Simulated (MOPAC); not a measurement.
**CH3NSSi (SMILES N#C[SiH2]S) at PM7-HH (COSMO hexane)**

What is the vertical ionisation energy of CH3NSSi at PM7-HH (COSMO hexane)? 

The calculation is run with MOPAC 23.2.5.

2 further runs of the same task are left out: 2 set aside as unsound or not needed.

## (1) Starting point

The species is CH3NSSi (7 atoms), meant as a singlet with charge 0. As SMILES, `N#C[SiH2]S`. Geometry: relaxed at GFN2-xTB. This is one conformer, not always the lowest.

Bond lengths: N1–C2 1.145 Å, C2–Si3 1.867 Å, Si3–S4 2.148 Å, Si3–H5 1.457 Å, Si3–H6 1.451 Å, S4–H7 1.326 Å. Angles: N1–C2–Si3 178.6°, C2–Si3–S4 107.1°, C2–Si3–H5 106.9°, C2–Si3–H6 109.6°, S4–Si3–H5 110.2°, S4–Si3–H6 105.7°, Si3–S4–H7 97.0°, H5–Si3–H6 116.9°.

## (2) The energy at PM7-HH (COSMO hexane)

Contents of calc.mop:

```
EPS=1.88 MULLIK 1SCF PL PM7-HH AUX(PRECISION=6) T=10M THREADS=1
CH3NSSi
N#C[SiH2]S
N -0.692090 1 -2.229480 1 1.051160 1
C -0.218900 1 -1.230540 1 0.752350 1
Si 0.533280 1 0.394120 1 0.223120 1
S -0.906730 1 1.380500 1 -1.029640 1
H 1.732750 1 0.076270 1 -0.540970 1
H 0.699910 1 1.252390 1 1.380880 1
H -1.148210 1 0.356730 1 -1.836900 1
```

Run with:

```
$ mopac calc.mop
```

calc.out:

```text
MOPAC v23.2.5
PM7-HH CALCULATION RESULTS
[...]
           Empirical Formula: C H3 N Si S  =     7 atoms
      MOLECULAR POINT GROUP   :   C1
[...]
     SCF FIELD WAS ACHIEVED
[...]
          FINAL HEAT OF FORMATION =          3.75147 KCAL/MOL =      15.69614 KJ/MOL
          VAN DER WAALS AREA      =        125.65 SQUARE ANGSTROMS
          DIELECTRIC ENERGY       =         -0.15577 EV
          COSMO AREA              =        125.65 SQUARE ANGSTROMS
          COSMO VOLUME            =        115.12 CUBIC ANGSTROMS
          IONIZATION POTENTIAL    =          9.971388 EV
          HOMO LUMO ENERGIES (EV) =         -9.971 -1.365
          NO. OF FILLED LEVELS    =         11
          MOLECULAR WEIGHT        =         89.1869         POINT GROUP:  C1
[...]
                             CARTESIAN COORDINATES
   1    N       -0.692090000    -2.229480000     1.051160000
   2    C       -0.218900000    -1.230540000     0.752350000
   3   Si        0.533280000     0.394120000     0.223120000
   4    S       -0.906730000     1.380500000    -1.029640000
   5    H        1.732750000     0.076270000    -0.540970000
   6    H        0.699910000     1.252390000     1.380880000
   7    H       -1.148210000     0.356730000    -1.836900000
           Empirical Formula: C H3 N Si S  =     7 atoms
      MOLECULAR POINT GROUP   :   C1
[...]
              NET ATOMIC CHARGES AND DIPOLE CONTRIBUTIONS
  ATOM NO.   TYPE          CHARGE      No. of ELECS.   s-Pop       p-Pop       d-Pop
    1          N          -0.250724        5.2507     1.81874     3.43199
    2          C          -0.029134        4.0291     1.20276     2.82637
    3         Si           0.218520        3.7815     0.90076     2.73063     0.15010
    4          S          -0.323487        6.3235     1.87411     4.33557     0.11381
    5          H           0.086388        0.9136     0.91361
    6          H           0.092789        0.9072     0.90721
    7          H           0.205647        0.7944     0.79435
 DIPOLE           X         Y         Z       TOTAL
 POINT-CHG.     2.729     2.068    -0.961     3.557
 HYBRID        -0.641    -0.300    -0.296     0.767
 SUM            2.088     1.768    -1.257     3.011
[...]
 * JOB ENDED NORMALLY *
[...]
```

It took 0.04 s on 1 thread of Arm Neoverse N1, shared host.

## (3) The doublet cation, same level

Contents of input.mop:

```
PM7-HH MULLIK EPS=1.88 CHARGE=1 1SCF PL AUX(PRECISION=6) T=10M THREADS=1


N -0.692090 1 -2.229480 1 1.051160 1
C -0.218900 1 -1.230540 1 0.752350 1
Si 0.533280 1 0.394120 1 0.223120 1
S -0.906730 1 1.380500 1 -1.029640 1
H 1.732750 1 0.076270 1 -0.540970 1
H 0.699910 1 1.252390 1 1.380880 1
H -1.148210 1 0.356730 1 -1.836900 1
```

Run with:

```
$ mopac input.mop
```

input.out:

```text
MOPAC v23.2.5
PM7-HH CALCULATION RESULTS
[...]
           Empirical Formula: C H3 N Si S  =     7 atoms
      MOLECULAR POINT GROUP   :   C1
[...]
     SCF FIELD WAS ACHIEVED
[...]
          FINAL HEAT OF FORMATION =        202.39923 KCAL/MOL =     846.83838 KJ/MOL
          VAN DER WAALS AREA      =        125.65 SQUARE ANGSTROMS
          DIELECTRIC ENERGY       =         -1.20423 EV
          COSMO AREA              =        125.65 SQUARE ANGSTROMS
          COSMO VOLUME            =        115.12 CUBIC ANGSTROMS
          IONIZATION POTENTIAL    =         14.522540 EV
          ALPHA SOMO LUMO (EV)    =        -14.523 -5.749
          BETA  SOMO LUMO (EV)    =        -14.858 -7.238
          NO. OF ALPHA ELECTRONS  =         11
          NO. OF BETA  ELECTRONS  =         10
          MOLECULAR WEIGHT        =         89.1869         POINT GROUP:  C1
[...]
                             CARTESIAN COORDINATES
   1    N       -0.692090000    -2.229480000     1.051160000
   2    C       -0.218900000    -1.230540000     0.752350000
   3   Si        0.533280000     0.394120000     0.223120000
   4    S       -0.906730000     1.380500000    -1.029640000
   5    H        1.732750000     0.076270000    -0.540970000
   6    H        0.699910000     1.252390000     1.380880000
   7    H       -1.148210000     0.356730000    -1.836900000
           Empirical Formula: C H3 N Si S  =     7 atoms
      MOLECULAR POINT GROUP   :   C1
[...]
              NET ATOMIC CHARGES AND DIPOLE CONTRIBUTIONS
  ATOM NO.   TYPE          CHARGE      No. of ELECS.   s-Pop       p-Pop       d-Pop
    1          N          -0.121096        5.1211     1.81591     3.30518
    2          C          -0.102998        4.1030     1.18663     2.91637
    3         Si           0.230731        3.7693     0.91523     2.71080     0.14324
    4          S           0.602653        5.3973     1.84349     3.41269     0.14116
    5          H           0.116067        0.8839     0.88393
    6          H           0.110857        0.8891     0.88914
    7          H           0.163785        0.8362     0.83622
 DIPOLE           X         Y         Z       TOTAL
 POINT-CHG.     0.265     6.735    -4.513     8.112
 HYBRID        -0.364    -0.464    -0.206     0.625
 SUM           -0.098     6.271    -4.719     7.849
[...]
                    (S**2)  =    0.774384
[...]
 * JOB ENDED NORMALLY *
[...]
```

Wall time 0.06 s (1 thread of Arm Neoverse N1, shared host).

## (4) Results

At PM7-HH (COSMO hexane):

```
                                          quantity           value
                    singlet CH3NSSi: dipole moment          3.01 D
                      singlet CH3NSSi: HOMO energy        -9.97 eV
                      singlet CH3NSSi: LUMO energy        -1.36 eV
                    singlet CH3NSSi: HOMO–LUMO gap         8.61 eV
                singlet CH3NSSi: heat of formation    3.8 kcal/mol
        doublet cation: HOMO energy (over α and β)       -14.52 eV
        doublet cation: LUMO energy (over α and β)        -7.24 eV
                 doublet cation: heat of formation  202.4 kcal/mol
                              doublet cation: ⟨S²⟩           0.774
vertical ionisation energy (to the doublet cation)        8.614 eV
```

In words: Removing an electron at fixed nuclei costs 8.61 eV (831 kJ/mol). Mulliken charges (singlet CH3NSSi) run from -0.73 on S4 to +0.88 on Si3. Mulliken charges (doublet cation) run from -0.24 on N1 to +0.83 on Si3.
